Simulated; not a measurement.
**VOF: magnetic order and moments**

One table from this session's results is given with a row withheld; the runs are named, their logs left out.

Program: an electronic-structure code. Level of theory: DFT PBEsol, scalar-relativistic, plane waves, PAW. These are calculated values, not measurements.

**The structure to begin with**

Symmetry: P2_1/m, No. 11, monoclinic system. The conventional cell has a = 3.157 Å, b = 3.767 Å, c = 5.549 Å, α = 90.00°, β = 90.28°, γ = 90.00°. V (site symmetry m) is surrounded by 4 O at 1.97 to 2.06 Å and 2 F at 1.99 to 2.01 Å. O (site symmetry m) has 4 V at 1.97 to 2.06 Å as nearest neighbours. F (site symmetry m) is surrounded by 2 V at 1.99 to 2.01 Å.

Coordinates:

```cif
data_structure
_symmetry_space_group_name_H-M 'P 1'
_symmetry_Int_Tables_number 1
_cell_length_a 3.1570
_cell_length_b 3.7665
_cell_length_c 5.5487
_cell_angle_alpha 90.000
_cell_angle_beta 90.281
_cell_angle_gamma 90.000
_cell_volume 65.98
loop_
_atom_site_label
_atom_site_type_symbol
_atom_site_fract_x
_atom_site_fract_y
_atom_site_fract_z
_atom_site_occupancy
V1 V 0.75022 0.75000 0.67262 1
V2 V 0.24978 0.25000 0.32738 1
O1 O 0.24826 0.75000 0.43310 1
O2 O 0.75174 0.25000 0.56690 1
F1 F 0.24917 0.75000 0.89328 1
F2 F 0.75083 0.25000 0.10672 1
```

Source of the structure: the Materials Project (structure only). It is taken as it stands there.

Set-up of the first run:

Input file input.yaml:

```yaml
crystal:
  lattice:
    - [3.1570230321, 0.0, 0.0]
    - [0.0, 3.7665046789, 0.0]
    - [-0.0272011081, 0.0, 5.5485935467]
  atoms:
    - { symbol: V, position: [0.75021525, 0.75, 0.67261646], spin: 2.0 }
    - { symbol: V, position: [0.24978475, 0.25, 0.32738354], spin: 2.0 }
    - { symbol: O, position: [0.24825824, 0.75, 0.43310333] }
    - { symbol: O, position: [0.75174176, 0.25, 0.56689666] }
    - { symbol: F, position: [0.24916504, 0.75, 0.89328447] }
    - { symbol: F, position: [0.75083496, 0.25, 0.10671553] }
basis:
  ecutwfc: 420
kpoints:
  mp_grid: { grid: [6, 6, 4] }
hamiltonian:
  xc: pbesol
scf:
  occupations: { method: gaussian, width: 0.1 }
output:
  forces: true
  stress: true
  eigenvalues: true
  populations: true
magnetization:
  spin_polarized: true
```

On the command line:

```
> dft run input.yaml --threads 1 --pin off --max-ram 2560MiB --backend cpu --events-out ev --progress --plain --runs-dir out
```

Steps of the session up to this table: Probe: one point at the start; The base run, for reference; Start: no spin polarisation; Magnetic start: ferromagnetic; Start: large parallel starting moments; Start: antiferromagnetic in the cell, signs +-; Magnetic start: small parallel starting moments.

One of the session's tables, all rows but one given; the rest of the session is left out.

It belongs to the step «Which state is lowest». 

| start | energy above the lowest (meV/atom) |
| --- | --- |
| ferromagnetic | 0.00 |
| large parallel starting moments | 0.00 |
| small parallel starting moments | 0.00 |
| antiferromagnetic in the cell, signs +- | ? |
| no spin | 235 |

Estimate the missing values for antiferromagnetic in the cell, signs +-.

The run gave: energy above the lowest (meV/atom): 9.73. In the column «energy above the lowest (meV/atom)» it lies between small parallel starting moments (0.00) and no spin (235).

Timing: 7 of the runs behind this (PBEsol single point; inputs of 6 atoms) took 24 s to 4.6 min of wall time each (median 1.9 min), on one thread of Arm Neoverse V1. The hosts were shared, and the program was a development build.
